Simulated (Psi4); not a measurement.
# C2H4ClSi (SMILES C=C[SiH]Cl): UHF/aug-cc-pVTZ (density fitting, sweep point 2)

Aim: the vertical doublet–quartet gap of C2H4ClSi at UHF/aug-cc-pVTZ (density fitting, sweep point 2), from 2 runs. Input form: a Python script.

Program for the calculation: Psi4 1.11.

**1. The molecule**

C2H4ClSi: 8 atoms, total charge 0, spin state doublet. SMILES: `C=C[SiH]Cl`. Geometry: relaxed at PBE0-D4/def2-TZVP.

Bond lengths: C1–C2 1.335 Å, C2–Si3 1.841 Å, Si3–Cl4 2.059 Å, C1–H5 1.087 Å, C1–H6 1.086 Å, C2–H7 1.088 Å, Si3–H8 1.489 Å. Angles: C1–C2–Si3 122.0°, C2–Si3–Cl4 111.3°, C1–C2–H7 119.1°, Si3–C2–H7 118.7°, C2–C1–H5 121.9°, C2–C1–H6 122.0°, C2–Si3–H8 111.0°, Cl4–Si3–H8 109.0°, H5–C1–H6 116.1°.

**2. A single-point energy at UHF/aug-cc-pVTZ (density fitting, sweep point 2)**

run.py

```python
import psi4

psi4.set_memory(1600000000)
psi4.set_num_threads(1)
psi4.set_output_file('c2h4clsi.out', False)

m = psi4.geometry("""
0 2
C      1.22265280     1.94074873    -1.24665232
C      1.18769287    -0.12604473     0.19917713
Si    -1.70755653    -1.21433801     1.78975961
Cl    -1.94944147    -5.09829211     1.77879920
H     -0.48547064     3.00126303    -1.66409283
H      2.95534269     2.65487623    -2.08342305
H      2.95042940    -1.11682814     0.56994140
H     -3.99922740    -0.14947734     0.55085517
units au
symmetry c1
""")

psi4.set_options({
    'basis': 'aug-cc-pVTZ',
    'reference': 'uhf',
    'puream': True,
    'scf_type': 'df',
    'maxiter': 100,
})

e_tot = psi4.energy("scf")
print('E =', round(e_tot, 9))
```

Run with:

```sh
python run.py
```

c2h4clsi.out:

```text
[...]
  Running in c1 symmetry.
[...]
  Nuclear repulsion =  182.848461684770228
[...]
  Multiplicity = 2
[...]
  Nalpha       = 24
  Nbeta        = 23
[...]
    Number of basis functions: 284
[...]
   @DF-UHF iter   1:  -826.32783730234257   -5.56307e-01   1.88198e-03 ADIIS/DIIS
[...]
   @DF-UHF iter  13:  -826.55662516022380   -4.99856e-07   4.40701e-07 DIIS
[...]
   @S^2 Observed:                8.644880011E-01
[...]
    Orbital Energies [Eh]
    ---------------------
    Alpha Occupied:
       1A   -104.828268     2A    -68.822821     3A    -11.258759
       4A    -11.234177     5A    -10.554461     6A     -8.021863
       7A     -8.019907     8A     -8.019522     9A     -6.168514
      10A     -4.280174    11A     -4.271652    12A     -4.270770
      13A     -1.098954    14A     -1.056749    15A     -0.812165
      16A     -0.706644    17A     -0.636882    18A     -0.585019
      19A     -0.526250    20A     -0.495529    21A     -0.491871
      22A     -0.449833    23A     -0.417983    24A     -0.326284
    Alpha Virtual:
      25A      0.027631    26A      0.037979    27A      0.041225
[...]
  @DF-UHF Final Energy:  -826.55662516022380
   => Energetics <=
    Nuclear Repulsion Energy =            182.8484616847702284
    One-Electron Energy =               -1504.5952189538643324
    Two-Electron Energy =                 495.1901321088702730
    Total Energy =                       -826.5566251602238026
  UHF NO Occupations:
  HONO-2 :   22  A 1.9987765
  HONO-1 :   23  A 1.9442795
  HONO-0 :   24  A 1.0000000
  LUNO+0 :   25  A 0.0557205
  LUNO+1 :   26  A 0.0012235
[...]
 Multipole Moments:
 ------------------------------------------------------------------------------------
     Multipole            Electronic (a.u.)      Nuclear  (a.u.)        Total (a.u.)
 ------------------------------------------------------------------------------------
 L = 1.  Multiply by 2.5417464519 to convert [e a0] to [Debye]
 Dipole X            :         -2.7362654            3.0515260            0.3152606
 Dipole Y            :         -6.9712909            7.7245170            0.7532261
 Dipole Z            :          3.5086508           -3.7566111           -0.2479603
 Magnitude           :                                                    0.8533599
[...]
```

On the terminal:

```text
E = -826.55662516
```

Wall time 11 s (1 thread of Intel Xeon 6975P-C (Granite Rapids), shared host); peak memory 0.86 GiB.

**3. The quartet**

calc.py

```python
import psi4

psi4.set_memory(1600000000)
psi4.set_num_threads(1)
psi4.set_output_file('output.dat', False)

molecule = psi4.geometry("""
0 4
C      1.22265280     1.94074873    -1.24665232
C      1.18769287    -0.12604473     0.19917713
Si    -1.70755653    -1.21433801     1.78975961
Cl    -1.94944147    -5.09829211     1.77879920
H     -0.48547064     3.00126303    -1.66409283
H      2.95534269     2.65487623    -2.08342305
H      2.95042940    -1.11682814     0.56994140
H     -3.99922740    -0.14947734     0.55085517
units au
symmetry c1
""")

psi4.set_options({
    'basis': 'aug-cc-pVTZ',
    'reference': 'uhf',
    'puream': True,
    'scf_type': 'df',
    'maxiter': 100,
})

energy_value = psi4.energy('scf', molecule=molecule)
print(f'total energy {energy_value:.8f} hartree = {energy_value * 27.211386:.5f} eV')
```

Run with:

```sh
python calc.py
```

output.dat:

```text
[...]
  Running in c1 symmetry.
[...]
  Nuclear repulsion =  182.848461684770228
[...]
  Multiplicity = 4
[...]
  Nalpha       = 25
  Nbeta        = 22
[...]
    Number of basis functions: 284
[...]
   @DF-UHF iter   1:  -826.03472401553893   -2.63194e-01   2.14890e-03 DIIS/ADIIS
[...]
   @DF-UHF iter  12:  -826.42900389462250   -5.15012e-07   6.87183e-07 DIIS
[...]
   @S^2 Observed:                3.773531481E+00
[...]
    Orbital Energies [Eh]
    ---------------------
    Alpha Occupied:
       1A   -104.826956     2A    -68.825308     3A    -11.246949
       4A    -11.245324     5A    -10.553351     6A     -8.020759
       7A     -8.019031     8A     -8.018252     9A     -6.170297
      10A     -4.281943    11A     -4.273693    12A     -4.271938
      13A     -1.117261    14A     -1.095128    15A     -0.850451
      16A     -0.717150    17A     -0.646993    18A     -0.594799
      19A     -0.564629    20A     -0.527946    21A     -0.501445
      22A     -0.485985    23A     -0.453640    24A     -0.350082
      25A     -0.253932
    Alpha Virtual:
[...]
  @DF-UHF Final Energy:  -826.42900389462250
   => Energetics <=
    Nuclear Repulsion Energy =            182.8484616847702284
    One-Electron Energy =               -1504.3406018218311146
    Two-Electron Energy =                 495.0631362424384179
    Total Energy =                       -826.4290038946224968
  UHF NO Occupations:
  HONO-2 :   23  A 1.0000000
  HONO-1 :   24  A 1.0000000
  HONO-0 :   25  A 1.0000000
  LUNO+0 :   26  A 0.0044035
  LUNO+1 :   27  A 0.0034654
[...]
 Multipole Moments:
 ------------------------------------------------------------------------------------
     Multipole            Electronic (a.u.)      Nuclear  (a.u.)        Total (a.u.)
 ------------------------------------------------------------------------------------
 L = 1.  Multiply by 2.5417464519 to convert [e a0] to [Debye]
 Dipole X            :         -2.6219233            3.0515260            0.4296027
 Dipole Y            :         -7.0351785            7.7245170            0.6893385
 Dipole Z            :          3.5246377           -3.7566111           -0.2319734
 Magnitude           :                                                    0.8447234
[...]
```

On the terminal:

```text
total energy -826.42900389 hartree = -22488.27863 eV
```

It took 11 s on 1 thread of Intel Xeon 6975P-C (Granite Rapids), shared host; peak memory 0.86 GiB.

**4. Results**

Level: UHF/aug-cc-pVTZ (density fitting, sweep point 2).

| quantity | value |
| --- | --- |
| doublet: total energy | -826.55663 Eh |
| doublet: dipole moment | 2.17 D |
| doublet: HOMO energy (highest over α and β) | -8.88 eV |
| doublet: LUMO energy (lowest over α and β) | 0.72 eV |
| doublet: ⟨S²⟩ | 0.864 |
| quartet: total energy | -826.42900 Eh |
| quartet: dipole moment | 2.15 D |
| quartet: HOMO energy (highest over α and β) | -6.91 eV |
| quartet: LUMO energy (lowest over α and β) | -0.45 eV |
| quartet: ⟨S²⟩ | 3.774 |
| vertical energy of the quartet above the doublet | 3.473 eV |

At this shape the quartet lies 3.47 eV (80 kcal/mol) above the doublet. ⟨S²⟩ (doublet) is 0.86 where a pure doublet has 0.75: the reference is spin-contaminated.
